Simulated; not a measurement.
# MnH2O2: a trial structure relaxed, part 2 of 3

Where does MnH2O2 go from the start given, ThCr2Si2 type (I4/mmm, No. 139)?

DFT PBE, scalar-relativistic, plane waves, PAW. The steps go on from the part before.

### 4 Relaxing cell and atoms

File input.yaml:

```yaml
crystal:
  lattice:
    - [-1.3553670074, 1.3553670074, 4.4675971205]
    - [1.3553670074, -1.3553670074, 4.4675971205]
    - [1.3553670074, 1.3553670074, -4.4675971205]
  atoms:
    - { symbol: Mn, position: [0.0, 0.0, 0.0], spin: 4.64 }
    - { symbol: H, position: [0.25, 0.75, 0.5] }
    - { symbol: H, position: [0.75, 0.25, 0.5] }
    - { symbol: O, position: [0.6498686215, 0.6498686215, 0.0], spin: 0.15 }
    - { symbol: O, position: [0.3501313785, 0.3501313785, 0.0], spin: 0.15 }
basis:
  ecutwfc: 420
kpoints:
  mp_grid: { grid: [20, 20, 20] }
hamiltonian:
  xc: pbe
scf:
  occupations: { method: gaussian, width: 0.1 }
output:
  forces: true
  stress: true
  eigenvalues: true
  populations: true
magnetization:
  spin_polarized: true
relax:
  adjacent_minimum: "off"
  f_tol: 0.01
  max_steps: 80
  cell: { stress_tol: 0.05 }
```

The run is started by

```
$ dft run input.yaml --threads 1 --pin off --max-ram 2560MiB --backend cpu --events-out ev --progress --plain --runs-dir out
```

The log of the run:

```text
Warning: RAYON_NUM_THREADS=1 ignored (pool sized by the plan → 1); use --threads N
basis.fft_grid_basis auto: the FFT boxes are laid along the combinations [[1, 0, 1], [0, 1, 1], [0, 0, 1]] of the cell's own vectors, 2.711, 2.711 and 4.861 Å long. The dense box has 20×20×36 points. Along the cell's own vectors, as sized, it would have 36×36×36, 3.24 times as many. Of the 16 symmetry operations that the crystal satisfies within crystal.symmetry.tolerance (time reversal apart; of a slab, those that keep its plane) the dense box along the cell's own vectors carries 16, and the one as laid loses 12 of those. basis.fft_grid_basis: typed keeps the cell's own vectors: state it where this run's energies or levels are differenced outside the engine with another run's, or held beside a run that keeps those vectors.
Engine: dft, x86_64-unknown-linux-gnu
Pseudopotentials: kind: paw
Pseudopotential: Mn, paw, valence charge 15, recommended cutoff 420 eV (normal), Mn.paw
Pseudopotential: H, paw, valence charge 1, recommended cutoff 420 eV (normal), H.paw
Pseudopotential: O, paw, valence charge 6, recommended cutoff 420 eV (normal), O.paw
Functional definition: PBE
  parameter kappa = 0.804
  parameter beta = 0.06672455060314922
  exchange = pbe_x(kappa = kappa, mu = beta*pi^2/3)
  correlation = pbe_c(beta = beta)
Crystal: 5 atoms, lattice volume = 32.828 Å³
Basis set: ecut = 420 eV, 659 PW (Γ), FFT grids on a1+a3, a2+a3, a3, exchange–correlation on 40×40×72 points (8 copies of the dense FFT grid, shifted against one another)
Bands: 22, of which v1, the nominal top of the filled ones, is band 15 counted from 1 (14 counted from 0)
Symmetry: 16 space group operations
Space group: I4/mmm (ITA 139), of the structure as read, at distance tolerance 3.2e-5 Å
Magnetic group: BNS 139.531 (UNI 1191), of the structure as read, at distance tolerance 3.2e-5 Å
k-points: 641 of 8000
Non-local potential: Mn, projectors of the file, l = 0: 3, l = 1: 2, l = 2: 3, l = 3: 1
Non-local potential: H, projectors of the file, l = 0: 2, l = 1: 1
Non-local potential: O, projectors of the file, l = 0: 2, l = 1: 2, l = 2: 1
PAW form: soft (Blöchl's): semilocal exchange-correlation on the pseudo side does not see the compensation charge
PAW one-centre angular grid: Mn, 590 points (default); XC on 64 Gauss nodes
PAW one-centre angular grid: H, 110 points (default); XC on 64 Gauss nodes
PAW one-centre angular grid: O, 110 points (default); XC on 64 Gauss nodes
Starting moments: Σ|m| = 4.94 μB on 3 of 5 sites
Initial wavefunctions: pseudopotential atomic-orbital guess
Functional: x = pbe(κ = 0.804, μ = 0.2195149727645171), c = pbe(β = 0.06672455060314922)
SCF iter   1: F=—  HF=-5065.220778 eV  |F-HF|=—  |Δ(HF+E_count)|=         —  Δρ=1.83e-1 (↑1.45e-1 ↓1.83e-1)  dr2=4.53e1  dr2_m=2.37e-1  M=3.980 μB ∫|m|=3.980 μB  β_m=0.30  ethr=3.10e-3  ⟨swp⟩=4.1  Hψ=108347  notcnv=0
Mixer restart at iter 1: flushing history
preconditioner: auto → Kerker (q_TF=auto, 2.672 Å⁻¹)  [metal: Δε(μ)=0.001 eV  Ē_g=12.415 eV  σ=0.100 eV  W_gap=0.01  n_scr=10 (ndim 8)  ℏωp=29.7 eV  f_vac=0.000  D(μ)=2.70/eV (n_scr^D=32)]
spin=Collinear: Kerker preconditioning applied to the charge; magnetization (m = ρ↑ − ρ↓) channel mixes plain (no charge-response kernel on spin).
SCF iter   2: F=—  HF=-5061.759334 eV  |F-HF|=—  |Δ(HF+E_count)|=    3.46e0  Δρ=8.00e-2 (↑6.02e-2 ↓8.00e-2)  dr2=1.36e1  dr2_m=5.14e-2  M=4.261 μB ∫|m|=4.262 μB  β_m=0.41  ethr=3.10e-3  ⟨swp⟩=3.0  Hψ=69026  notcnv=0  defer=3274
SCF iter   3: F=—  HF=-5060.513441 eV  |F-HF|=—  |Δ(HF+E_count)|=    1.25e0  Δρ=2.81e-2 (↑2.81e-2 ↓2.56e-2)  dr2=2.42e0  dr2_m=1.26e-2  M=4.461 μB ∫|m|=4.463 μB  β_m=0.63  ethr=3.10e-3  ⟨swp⟩=3.2  Hψ=64620  notcnv=0  defer=2588
SCF iter   4: F=—  HF=-5060.978885 eV  |F-HF|=—  |Δ(HF+E_count)|=   4.65e-1  Δρ=2.97e-2 (↑1.12e-2 ↓2.97e-2)  dr2=3.35e-1  dr2_m=5.98e-2  M=4.720 μB ∫|m|=4.722 μB  β_m=0.74  ethr=3.10e-3  ⟨swp⟩=2.7  Hψ=55952  notcnv=0  defer=2563
SCF iter   5: F=—  HF=-5061.187477 eV  |F-HF|=—  |Δ(HF+E_count)|=   2.09e-1  Δρ=1.84e-2 (↑1.08e-2 ↓1.84e-2)  dr2=5.98e-2  dr2_m=5.46e-2  M=4.883 μB ∫|m|=4.885 μB  β_m=0.87  ethr=1.16e-3  ⟨swp⟩=2.2  Hψ=48747  notcnv=0  defer=2325
SCF iter   6: F=—  HF=-5061.262768 eV  |F-HF|=—  |Δ(HF+E_count)|=         —  Δρ=4.89e-3 (↑4.89e-3 ↓4.78e-3)  dr2=1.98e-3  dr2_m=5.93e-3  M=4.986 μB ∫|m|=4.988 μB  β_m=0.87  ethr=2.06e-4  ⟨swp⟩=2.1  Hψ=48455  notcnv=0  defer=2325
Mixer restart at iter 6: flushing history
SCF iter   7: F=—  HF=-5061.262157 eV  |F-HF|=—  |Δ(HF+E_count)|=   6.11e-4  Δρ=1.34e-3 (↑6.24e-4 ↓1.34e-3)  dr2=6.91e-4  dr2_m=8.94e-5  M=4.985 μB ∫|m|=4.987 μB  β_m=0.90  ethr=6.83e-6  ⟨swp⟩=2.0  Hψ=53264  notcnv=0  defer=2325
SCF iter   8: F=—  HF=-5061.262201 eV  |F-HF|=—  |Δ(HF+E_count)|=   4.47e-5  Δρ=1.07e-3 (↑1.07e-3 ↓2.25e-4)  dr2=2.04e-4  dr2_m=7.86e-5  M=4.984 μB ∫|m|=4.986 μB  β_m=0.78  ethr=2.38e-6  ⟨swp⟩=2.0  Hψ=50053  notcnv=0  defer=2325
SCF iter   9: F=—  HF=-5061.262045 eV  |F-HF|=—  |Δ(HF+E_count)|=   1.56e-4  Δρ=7.04e-5 (↑7.04e-5 ↓6.91e-5)  dr2=3.19e-6  dr2_m=1.22e-7  M=4.985 μB ∫|m|=4.986 μB  β_m=0.83  ethr=7.03e-7  ⟨swp⟩=2.2  Hψ=45965  notcnv=0  defer=2325
SCF iter  10: F=—  HF=-5061.262060 eV  |F-HF|=—  |Δ(HF+E_count)|=   1.46e-5  Δρ=3.68e-5 (↑2.89e-5 ↓3.68e-5)  dr2=9.97e-7  dr2_m=2.51e-8  M=4.985 μB ∫|m|=4.986 μB  β_m=0.92  ethr=1.10e-8  ⟨swp⟩=2.3  Hψ=44703  notcnv=0  defer=2325
SCF iter  11: F=—  HF=-5061.262060 eV  |F-HF|=—  |Δ(HF+E_count)|=   6.21e-7  Δρ=1.00e-5 (↑1.00e-5 ↓8.58e-6)  dr2=7.24e-8  dr2_m=8.52e-10  M=4.985 μB ∫|m|=4.986 μB  β_m=0.96  ethr=3.44e-9  ⟨swp⟩=2.0  Hψ=38394  notcnv=0  defer=2325
SCF iter  12: F=-5061.262060 eV  HF=-5061.262060 eV  |F-HF|=1.46e-8  |Δ(HF+E_count)|=   6.73e-8  Δρ=5.46e-6 (↑3.03e-6 ↓5.46e-6)  dr2=2.01e-8  dr2_m=6.56e-10  M=4.985 μB ∫|m|=4.986 μB  ethr=2.50e-10  ⟨swp⟩=7.1  Hψ=131455  notcnv=0
SCF 1 converged in 12 iterations: F = -5061.262060 eV  dr2 = 2.01e-8
relax step   1: F+E_penalty+E_count = -5061.26206038 eV  Δ(F+E_penalty+E_count) = +0.000e0 eV  max|allowed force component| = 1.462e-3 eV/Å  Δτ_max = 0.0000 Å  P = +0.272 GPa  Ω = 32.828 Å³  (12 SCF iters, dr2 threshold 1.00e-7 eV, accepted)
Crystal: 5 atoms, lattice volume = 32.868 Å³
Initial density: handed on by an earlier stage of this run
Starting moments: Σ|m| = 4.94 μB on 3 of 5 sites; this step starts from the density that it was given
Initial wavefunctions: those handed on with the density
iter 1 solved again at ethr=6.16e-8 eV; its pass at ethr=3.10e-3 eV (dr2=1.79e-5 eV) is discarded
SCF iter   1: F=—  HF=-5061.261870 eV  |F-HF|=—  |Δ(HF+E_count)|=         —  Δρ=9.06e-5 (↑7.50e-5 ↓9.06e-5)  dr2=1.81e-5  dr2_m=2.33e-7  M=4.986 μB ∫|m|=4.987 μB  β_m=0.65  ethr=6.16e-8  ⟨swp⟩=2.0  Hψ=115120  notcnv=0
preconditioner: auto → none  [metal: Δε(μ)=0.015 eV  Ē_g=12.735 eV  σ=0.100 eV  W_gap=0.09  n_scr=2 (ndim 8)  ℏωp=29.7 eV  f_vac=0.000  D(μ)=0.24/eV (n_scr^D=0)]
SCF iter   2: F=—  HF=-5061.261879 eV  |F-HF|=—  |Δ(HF+E_count)|=   9.45e-6  Δρ=1.36e-4 (↑1.36e-4 ↓5.25e-5)  dr2=1.10e-5  dr2_m=8.46e-7  M=4.986 μB ∫|m|=4.987 μB  β_m=0.34  ethr=6.16e-8  ⟨swp⟩=2.0  Hψ=45146  notcnv=0
SCF iter   3: F=—  HF=-5061.261874 eV  |F-HF|=—  |Δ(HF+E_count)|=   4.87e-6  Δρ=3.12e-5 (↑3.12e-5 ↓2.79e-5)  dr2=2.68e-7  dr2_m=1.58e-7  M=4.986 μB ∫|m|=4.987 μB  β_m=0.55  ethr=3.78e-8  ⟨swp⟩=2.2  Hψ=41395  notcnv=0
SCF iter   4: F=—  HF=-5061.261877 eV  |F-HF|=—  |Δ(HF+E_count)|=   2.31e-6  Δρ=1.03e-5 (↑1.03e-5 ↓9.04e-6)  dr2=2.78e-8  dr2_m=2.13e-8  M=4.986 μB ∫|m|=4.987 μB  β_m=0.61  ethr=9.23e-10  ⟨swp⟩=2.0  Hψ=41256  notcnv=0
SCF iter   5: F=-5061.261877 eV  HF=-5061.261877 eV  |F-HF|=3.14e-8  |Δ(HF+E_count)|=   2.64e-7  Δρ=1.06e-5 (↑2.55e-6 ↓1.06e-5)  dr2=3.97e-8  dr2_m=7.79e-9  M=4.986 μB ∫|m|=4.987 μB  ethr=9.58e-11  ⟨swp⟩=2.1  Hψ=78321  notcnv=0
SCF 2 converged in 5 iterations: F = -5061.261877 eV  dr2 = 3.97e-8
relax step   2: F+E_penalty+E_count = -5061.26187681 eV  Δ(F+E_penalty+E_count) = +1.836e-4 eV  max|allowed force component| = 5.881e-4 eV/Å  Δτ_max = 0.0001 Å  P = +0.062 GPa  Ω = 32.868 Å³  energy of the carried Pulay correction = -2.247e-4 eV  (5 SCF iters, dr2 threshold 2.00e-7 eV, accepted)
Crystal: 5 atoms, lattice volume = 32.880 Å³
iter 1 solved again at ethr=7.45e-9 eV; its pass at ethr=3.10e-3 eV (dr2=2.16e-6 eV) is discarded
SCF iter   1: F=—  HF=-5061.261812 eV  |F-HF|=—  |Δ(HF+E_count)|=         —  Δρ=4.24e-5 (↑2.20e-5 ↓4.24e-5)  dr2=2.28e-6  dr2_m=8.56e-8  M=4.986 μB ∫|m|=4.987 μB  β_m=0.65  ethr=7.45e-9  ⟨swp⟩=2.4  Hψ=130829  notcnv=0
preconditioner: auto → none  [metal: Δε(μ)=0.015 eV  Ē_g=12.732 eV  σ=0.100 eV  W_gap=0.08  n_scr=2 (ndim 8)  ℏωp=29.7 eV  f_vac=0.000  D(μ)=0.24/eV (n_scr^D=0)]
SCF iter   2: F=—  HF=-5061.261813 eV  |F-HF|=—  |Δ(HF+E_count)|=   1.16e-6  Δρ=4.38e-5 (↑4.38e-5 ↓1.55e-5)  dr2=1.13e-6  dr2_m=1.11e-7  M=4.986 μB ∫|m|=4.987 μB  β_m=0.36  ethr=7.45e-9  ⟨swp⟩=2.0  Hψ=44291  notcnv=0
SCF iter   3: F=—  HF=-5061.261813 eV  |F-HF|=—  |Δ(HF+E_count)|=   5.15e-7  Δρ=1.29e-5 (↑1.22e-5 ↓1.29e-5)  dr2=3.33e-8  dr2_m=3.23e-8  M=4.986 μB ∫|m|=4.987 μB  β_m=0.54  ethr=3.89e-9  ⟨swp⟩=2.3  Hψ=40740  notcnv=0
SCF iter   4: F=—  HF=-5061.261813 eV  |F-HF|=—  |Δ(HF+E_count)|=   2.65e-7  Δρ=4.50e-6 (↑4.01e-6 ↓4.50e-6)  dr2=3.25e-9  dr2_m=4.78e-9  M=4.986 μB ∫|m|=4.987 μB  β_m=0.61  ethr=1.15e-10  ⟨swp⟩=2.0  Hψ=41544  notcnv=0
SCF iter   5: F=-5061.261813 eV  HF=-5061.261813 eV  |F-HF|=5.18e-9  |Δ(HF+E_count)|=   3.79e-8  Δρ=4.12e-6 (↑9.50e-7 ↓4.12e-6)  dr2=6.56e-9  dr2_m=1.39e-9  M=4.986 μB ∫|m|=4.987 μB  ethr=1.12e-11  ⟨swp⟩=2.2  Hψ=80112  notcnv=0
SCF 3 converged in 5 iterations: F = -5061.261813 eV  dr2 = 6.56e-9
relax step   3: F+E_penalty+E_count = -5061.26181324 eV  Δ(F+E_penalty+E_count) = +6.357e-5 eV  max|allowed force component| = 2.959e-4 eV/Å  Δτ_max = 0.0000 Å  P = -0.000 GPa  Ω = 32.880 Å³  energy of the carried Pulay correction = -2.907e-4 eV  (5 SCF iters, dr2 threshold 1.46e-8 eV, accepted)
Initial wavefunctions: pseudopotential atomic-orbital guess (no wavefunctions were taken with the density)
iter 1 solved again at ethr=1.12e-9 eV; its pass at ethr=3.10e-3 eV (dr2=3.26e-7 eV) is discarded
SCF iter   1: F=—  HF=-5061.262092 eV  |F-HF|=—  |Δ(HF+E_count)|=         —  Δρ=1.10e-5 (↑9.18e-6 ↓1.10e-5)  dr2=4.63e-8  dr2_m=3.25e-9  M=4.986 μB ∫|m|=4.987 μB  β_m=0.65  ethr=1.12e-9  ⟨swp⟩=3.4  Hψ=193359  notcnv=0
preconditioner: auto → none  [metal: Δε(μ)=0.015 eV  Ē_g=12.731 eV  σ=0.100 eV  W_gap=0.08  n_scr=2 (ndim 8)  ℏωp=29.7 eV  f_vac=0.000  D(μ)=0.24/eV (n_scr^D=0)]
SCF iter   2: F=—  HF=-5061.262092 eV  |F-HF|=—  |Δ(HF+E_count)|=   2.51e-8  Δρ=8.37e-6 (↑8.37e-6 ↓6.07e-6)  dr2=4.83e-8  dr2_m=1.32e-9  M=4.986 μB ∫|m|=4.987 μB  β_m=0.35  ethr=1.60e-10  ⟨swp⟩=2.0  Hψ=41685  notcnv=0
SCF iter   3: F=—  HF=-5061.262092 eV  |F-HF|=—  |Δ(HF+E_count)|=   1.06e-8  Δρ=3.57e-6 (↑3.57e-6 ↓2.85e-6)  dr2=2.93e-9  dr2_m=5.82e-10  M=4.986 μB ∫|m|=4.987 μB  β_m=0.65  ethr=1.60e-10  ⟨swp⟩=2.1  Hψ=37429  notcnv=0
SCF iter   4: F=—  HF=-5061.262092 eV  |F-HF|=—  |Δ(HF+E_count)|=   2.30e-8  Δρ=1.23e-6 (↑1.23e-6 ↓6.08e-7)  dr2=8.90e-10  dr2_m=5.04e-11  M=4.986 μB ∫|m|=4.987 μB  β_m=0.58  ethr=1.01e-11  ⟨swp⟩=2.0  Hψ=41235  notcnv=0
SCF iter   5: F=—  HF=-5061.262092 eV  |F-HF|=—  |Δ(HF+E_count)|=  8.19e-10  Δρ=3.75e-7 (↑3.75e-7 ↓2.27e-7)  dr2=6.42e-11  dr2_m=4.37e-12  M=4.986 μB ∫|m|=4.987 μB  β_m=0.71  ethr=3.07e-12  ⟨swp⟩=2.4  Hψ=42402  notcnv=0
SCF iter   6: F=—  HF=-5061.262092 eV  |F-HF|=—  |Δ(HF+E_count)|=  1.55e-10  Δρ=8.45e-8 (↑8.45e-8 ↓3.37e-8)  dr2=3.51e-12  dr2_m=2.72e-13  M=4.986 μB ∫|m|=4.987 μB  β_m=0.79  ethr=1.00e-12  ⟨swp⟩=1.0  Hψ=28204  notcnv=0
SCF iter   7: F=-5061.262092 eV  HF=-5061.262092 eV  |F-HF|=9.09e-13  |Δ(HF+E_count)|=  7.28e-12  Δρ=3.69e-8 (↑1.90e-8 ↓3.69e-8)  dr2=9.29e-13  dr2_m=1.80e-13  M=4.986 μB ∫|m|=4.987 μB  ethr=1.00e-12  ⟨swp⟩=2.0  Hψ=78894  notcnv=0
SCF 4 converged in 7 iterations: F = -5061.262092 eV  dr2 = 9.29e-13
relax step   4: F+E_penalty+E_count = -5061.26209231 eV  Δ(F+E_penalty+E_count) = -2.791e-4 eV  max|allowed force component| = 3.624e-4 eV/Å  Δτ_max = 0.0000 Å  P = +0.013 GPa  Ω = 32.880 Å³  stress off target by 3.70e-2 GPa  SCF on the basis re-selected at this cell (its energy is not comparable with the rows above)  (7 SCF iters)
basis re-selected at this cell: Δ(F+E_penalty+E_count) = -2.791e-4 eV, ΔP = +0.013 GPa vs the last step (what re-selecting the basis moved, of the pressure what is left beyond the Pulay correction that the steps carried, after the strain that the cell walked since its last selection, with what the two solves' SCF thresholds leave and, on support functions, any second-order correction that the steps lacked; it is no measure of the basis error at this ecutwfc). This SCF's stress stands 3.70e-2 GPa from its target on what of the cell is left free (relax.cell.stress_tol is 5.00e-2 GPa) and its largest allowed force component is 3.62e-4 eV/Å (relax.f_tol is 1.00e-2 eV/Å): within both
SCF converged after 7 iterations
Magnetization: 4.9858 μB (16.9929 up, 12.0071 down)
Absolute magnetization: 4.9872 μB (∫|ρ↑−ρ↓|, with the PAW one-centre terms)
Spin contamination: 0.0061 ħ² per cell (⟨S²⟩ above its minimum at these occupations)
Per-site moments (μB) at R_I (Å): [(4.226113515456315, 0.965039442547835), (0.02022332079080047, 0.6702472859802454), (0.020223320790800473, 0.6702472859802454), (0.13322793423729223, 0.6702472859802456), (0.13322793423729215, 0.6702472859802454)]
Free energy (F): -5061.262092 eV
Harris-Foulkes:  -5061.262092 eV  (|F-HF|=9.09e-13)
Internal energy: -5061.260910 eV  (E = F + TS)
E sigma→0 (E₀):  -5061.261501 eV
Entropy (-TS):   -0.001182 eV (-0.236 meV/atom)
Fermi energy:    10.961796 eV
--- Per-component energies (eV) ---
  E_band       = -261.123924
  E_kinetic    = 671.433740
  E_local      = -2648.651470  (includes V_loc(G=0)·N_el)
  E_nonlocal   = 353.640343
  E_hartree    = 1048.793027
  E_xc         = -275.118932
  E_vxc        = -351.890070  (∫ρ·V_xc dr)
  E_paw        = -1624.742923  (= ΣΔE_a)
  E_vpaw       = -383.245899  (= ΣTr[D̂ρ^β])
  E_aug_tail   = 0.003354  (compensation charges beyond the density's cutoff)
  E_ewald      = -2586.618050
  E_smearing   = -0.001182  (= −TS)
  E_closure    = 0.000000  (closes the sum)
  Σ components = -5061.262092   (vs F -5061.262092, Δ=0.00e0)
--- Forces (eV/Å), atoms counted from 1 ---
  atom   1  Mn     0.00000000     0.00000000    -0.00000000
  atom   2  H     -0.00000000     0.00000000     0.00000000
  atom   3  H     -0.00000000     0.00000000     0.00000000
  atom   4  O     -0.00000000     0.00000000     0.00036236
  atom   5  O     -0.00000000    -0.00000000    -0.00036236
  max |Σ_I F_I| component: 1.05e-17 eV/Å
--- Stress (GPa, compression-positive) ---
        0.001137       0.000000      -0.000000
        0.000000       0.001137       0.000000
       -0.000000      -0.000000       0.036995
  P = ⅓ Tr σ = 0.0131 GPa (0.131 kbar)
--- Band table (eV; the first three rows and the last of 1282) ---
  k-point 0 ↑: bands = ["-70.1887", "-38.9423", "-38.8858", "-38.8858", "-9.7098", "-6.9257", "2.3470", "7.0669", "7.1844", "7.1844", "8.8176", "8.9916", "9.0795", "9.0795", "9.5689", "10.4496", "10.4496", "11.6997", "13.9621", "18.3900", "19.6854", "26.8961"]
  k-point 1 ↑: bands = ["-70.1878", "-38.9414", "-38.8897", "-38.8894", "-9.6509", "-6.9149", "2.4151", "6.9959", "7.0614", "7.2013", "8.5562", "8.8197", "8.8496", "9.0813", "9.6528", "10.3652", "10.5147", "12.1489", "14.2216", "18.5729", "19.5557", "26.3390"]
  k-point 2 ↑: bands = ["-70.1855", "-38.9390", "-38.9009", "-38.8997", "-9.4777", "-6.8831", "2.6033", "6.4896", "7.0418", "7.2072", "7.7242", "8.4889", "8.8822", "9.0925", "9.6219", "10.1901", "10.5908", "13.1085", "14.8499", "19.0807", "19.1819", "25.3781"]
  k-point 640 ↓: bands = ["-65.3298", "-34.1474", "-34.1268", "-34.1268", "-9.0551", "-7.3302", "5.1221", "6.2474", "8.1964", "8.1964", "9.1444", "9.1444", "10.7934", "12.3422", "14.0523", "14.3658", "14.3658", "14.5810", "15.6669", "16.7777", "24.3930", "25.5459"]
--- Relaxed structure (3 steps of the walk, 3 accepted, 1 SCFs on fresh bases) ---
  F+E_penalty+E_count = -5061.26209231 eV   max|allowed force component| = 3.624e-4 eV/Å   (the final SCF, on the basis selected at the relaxed cell)
  cell:  # Å, volume = 32.8796 Å³
    - [-1.3561838730652567, 1.3561838730652567, 4.469193714443033]
    - [1.3561838730652567, -1.3561838730652567, 4.469193714443033]
    - [1.3561838730652567, 1.3561838730652567, -4.469193714443033]
  atoms:
    - { symbol: Mn, position: [-6.067031914709407e-22, -6.067031914709339e-22, 2.553297630771896e-36] }
    - { symbol: H, position: [0.24999999999999997, 0.75, 0.5] }
    - { symbol: H, position: [0.75, 0.24999999999999997, 0.5] }
    - { symbol: O, position: [0.6498793626303603, 0.6498793626303603, 1.0757476111816222e-35] }
    - { symbol: O, position: [0.35012063736963966, 0.35012063736963966, -9.576463870757394e-37] }
--- Löwdin populations: 5 sites ---
  site symbol       q [e]    m [muB]
     0     Mn     13.8123     4.5724
     1      H      0.6663     0.0205
     2      H      0.6663     0.0205
     3      O      6.8454     0.1776
     4      O      6.8454     0.1776
  spilling = 0.005660 (of n_electrons = 29.000000)
```

Wall time 1.9 min (1 thread of Intel Xeon 6975P-C (Granite Rapids), shared host); peak memory 0.98 GiB.

Relaxation path:

| step | E - E(step 1) (eV/cell) | largest force component (eV/Å) | pressure (GPa) | volume (Å³) |
| --- | --- | --- | --- | --- |
| 1 | 0.0000 | 0.0015 | 0.27 | 32.83 |
| 2 | 0.0002 | 0.0006 | 0.06 | 32.87 |
| 3 | 0.0002 | 0.0003 | 0.00 | 32.88 |
| 4 | 0.0000 | 0.0004 | 0.01 | 32.88 |

Step 1 is the start. Step 4 repeats the geometry before it on a plane-wave basis chosen anew for that cell, so its energy need not be comparable with the rows above.

Lengths and angles in the start's conventional setting:

|  | before | after | change |
| --- | --- | --- | --- |
| a (Å) | 2.711 | 2.712 | +0.1 % |
| b (Å) | 2.711 | 2.712 | +0.1 % |
| c (Å) | 8.935 | 8.938 | 0.0 % |
| volume (Å³/atom) | 6.57 | 6.58 | +0.2 % |
| shortest distance (Å) | 1.624 | 1.625 | 0.0 % |
| space group (0.01 Å) | I4/mmm | I4/mmm | same |

Forces and stress were held to the start's 16 operations: a distortion of lower symmetry was not tested.

By site:

| atom | moment in the atom's sphere (μB) | Löwdin electrons |
| --- | --- | --- |
| Mn1 | 4.23 | 13.81 |
| H2 | 0.02 | 0.67 |
| H3 | 0.02 | 0.67 |
| O4 | 0.13 | 6.85 |
| O5 | 0.13 | 6.85 |

The Löwdin counts miss 0.16 of the 29 electrons, which the atomic orbitals do not span, so they are no charges.

(Part 2 of 3 ends here.)
